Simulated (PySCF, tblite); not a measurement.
# C3HClNSe radical: geometry, infrared bands and EPR parameters

Aim: predict the infrared bands and EPR parameters of C3HClNSe radical (`Clc1[c]nc[se]1`).

Computed with tblite 0.8.0 and PySCF 2.14.0, with density-fitted response routines of our own, on a single molecule in the gas phase. Atoms count from 0, in the outputs and in this text.

## Step 1: The starting structure

7 atoms, charge 0, multiplicity 2; geometry from: force field or distance geometry start.

Bonds of the start (Å): Cl0–C1 1.76, C1–C2 1.33, C2–N3 1.28, N3–C4 1.29, C4–Se5 1.95, Se5–C1 2.03, C4–H6 1.08.

## Step 2: Geometry optimisation with GFN2-xTB

The job: settings as JSON, then the geometry in Å.

```
{"job": {"kind": "relax", "xc": "GFN2-xTB", "basis": "xTB"}, "charge": 0, "multiplicity": 2}
Cl     3.019300     0.208100    -0.430200
C      1.289600     0.086800    -0.122400
C      0.528200    -0.999100    -0.003500
N     -0.729300    -0.972500     0.218800
C     -1.456900     0.075900     0.409500
Se    -0.129800     1.494600     0.202000
H     -2.517700     0.111100     0.598300
```

The run is started by

```console
OMP_NUM_THREADS=1 python probes_run.py task.json out
```

One launch serves the whole session: the jobs run in the order shown.

**Question.** This job is followed by: GFN2-xTB harmonic vibrations, gas phase; UKS B3LYP, def2-TZVP-core on Se, pcH-1 on C Cl H N, non-relativistic, mean-field spin-orbit, GIAO. Predict these results of the whole session: strongest single infrared mode (GFN2-xTB); zero-point energy (GFN2-xTB); g(iso) (B3LYP); ⟨S²⟩; largest a(iso); surface potential, least and greatest.

The runs gave:

| quantity | value |
| --- | --- |
| strongest single infrared mode (GFN2-xTB) | 1290 cm⁻¹, 139 km/mol |
| zero-point energy (GFN2-xTB) | 18.9 kcal/mol |
| g(iso) (B3LYP) | 2.01346 |
| ⟨S²⟩ | 0.760 (exact 0.75) |
| largest a(iso) | 13C on C2, 510.3 MHz |
| surface potential, least and greatest | -1.18 V and 1.51 V |

**Reading.** Relaxing lowered the energy by 0.624 eV in 22 steps; the close pair that moved most is Cl0–C1, from 1.761 to 1.680 Å. No mode is imaginary among the 15: a minimum at this level. The strongest single mode, at 1290 cm⁻¹, is carried by C2, N3, C1. Unscaled tight-binding wavenumbers are off by several per cent, some by more. Its intensities can rank the bands wrongly. Most of the unpaired spin sits on C2 (0.86 e). The isotropic g lies 11.1 ppt above the free-electron value. The hyperfine terms hold no scalar relativity, which the heavier nuclei need.

Wall-clock with 7 atoms in the input: PySCF, 95 s, on one thread of Arm Neoverse V1. Time covers all that its run computed. The hosts were shared with other jobs.
